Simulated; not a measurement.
# ScGa2S3: a trial structure relaxed

Aim: relax ScGa2S3 from this start, CsAu3S2 type (P-3m1, No. 164), and see where it ends.

Program: an electronic-structure code. Level of theory: DFT PBE, scalar-relativistic, plane waves, PAW. These are calculated values, not measurements.

1 further run of the same task is left out (it didn't finish).

### 1 The system as given

It takes space group P-3m1 (No. 164, trigonal). Conventional cell: a = 5.789 Å, b = 5.789 Å, c = 4.749 Å, α = 90.00°, β = 90.00°, γ = 120.00°. Around Sc (site symmetry -3m) lie 6 Ga at 3.48 Å and 12 S at 3.74 Å. Around Ga (site symmetry 3m) lie 3 S at 2.17 Å. Around S (site symmetry 2/m) lie 2 Ga at 2.17 Å.

Coordinates:

```cif
data_structure
_symmetry_space_group_name_H-M 'P 1'
_symmetry_Int_Tables_number 1
_cell_length_a 5.7886
_cell_length_b 5.7886
_cell_length_c 4.7490
_cell_angle_alpha 90.000
_cell_angle_beta 90.000
_cell_angle_gamma 120.000
_cell_volume 137.81
loop_
_atom_site_label
_atom_site_type_symbol
_atom_site_fract_x
_atom_site_fract_y
_atom_site_fract_z
_atom_site_occupancy
Sc1 Sc 0.00000 0.00000 0.50000 1
Ga1 Ga 0.66667 0.33333 0.29300 1
Ga2 Ga 0.33333 0.66667 0.70700 1
S1 S 0.50000 0.00000 0.00000 1
S2 S 0.00000 0.50000 0.00000 1
S3 S 0.50000 0.50000 0.00000 1
```

### 2 A first look at the start

input.yaml reads:

```yaml
crystal:
  lattice:
    - [5.7885864998, 0.0, 0.0]
    - [-2.8942932499, 5.0130629608, 0.0]
    - [0.0, 0.0, 4.7490339115]
  atoms:
    - { symbol: Sc, position: [0.0, 0.0, 0.5] }
    - { symbol: Ga, position: [0.6666666667, 0.3333333333, 0.293] }
    - { symbol: Ga, position: [0.3333333333, 0.6666666667, 0.707] }
    - { symbol: S, position: [0.5, 0.0, 0.0] }
    - { symbol: S, position: [0.0, 0.5, 0.0] }
    - { symbol: S, position: [0.5, 0.5, 0.0] }
basis:
  ecutwfc: 420
kpoints:
  mp_grid: { grid: [6, 6, 4] }
hamiltonian:
  xc: pbe
scf:
  occupations: { method: gaussian, width: 0.1 }
  lower_state_search: "off"
output:
  forces: true
  stress: true
  eigenvalues: true
```

Run with:

```bash
$ dft run input.yaml --threads 1 --pin off --max-ram 2560MiB --backend cpu --events-out ev --progress --plain --runs-dir out
```

Output (excerpt; [...] marks lines left out):

```text
Warning: RAYON_NUM_THREADS=1 ignored (pool sized by the plan → 1); use --threads N
[...]
Pseudopotentials: kind: paw
Pseudopotential: Sc, paw, valence charge 11, recommended cutoff 420 eV (normal), Sc.paw
Pseudopotential: Ga, paw, valence charge 13, recommended cutoff 420 eV (normal), Ga.paw
Pseudopotential: S, paw, valence charge 6, recommended cutoff 420 eV (normal), S.paw
Functional definition: PBE
[...]
Crystal: 6 atoms, lattice volume = 137.810 Å³
Basis set: ecut = 420 eV, 2691 PW (Γ), exchange–correlation on 80×80×64 points (8 copies of the dense FFT grid, shifted against one another)
Bands: 34, of which v1, the nominal top of the filled ones, is band 28 counted from 1 (27 counted from 0)
Symmetry: 12 space group operations
[...]
SCF converged after 9 iterations
Free energy (F): -12403.845488 eV
[...]
E sigma→0 (E₀):  -12403.826169 eV
Entropy (-TS):   -0.038638 eV (-6.440 meV/atom)
Fermi energy:    6.992151 eV
[...]
--- Forces (eV/Å), atoms counted from 1 ---
  atom   1  Sc     0.00000000     0.00000000     0.00000000
  atom   2  Ga     0.00000000    -0.00000000     3.95773781
  atom   3  Ga    -0.00000000     0.00000000    -3.95773781
  atom   4  S      0.00000000     0.00000000    -0.00000000
  atom   5  S      0.00000000    -0.00000000    -0.00000000
  atom   6  S     -0.00000000    -0.00000000     0.00000000
[...]
--- Stress (GPa, compression-positive) ---
       11.975634       0.000000       0.000000
        0.000000      11.975634      -0.000000
        0.000000      -0.000000       7.369197
  P = ⅓ Tr σ = 10.4402 GPa (104.402 kbar)
--- Band table (eV; the first three rows and the last of 24) ---
[...]
```

Wall time 12 s (1 thread of Intel Xeon at 2.70GHz, shared host); peak memory 0.45 GiB.

From the probe: pressure 10.4 GPa, largest force 3.96 eV/Å, gap on this mesh none (metal). Stress or forces are large, so a loose relaxation on a coarse mesh comes first.

(Part 1 of 4 ends here.)
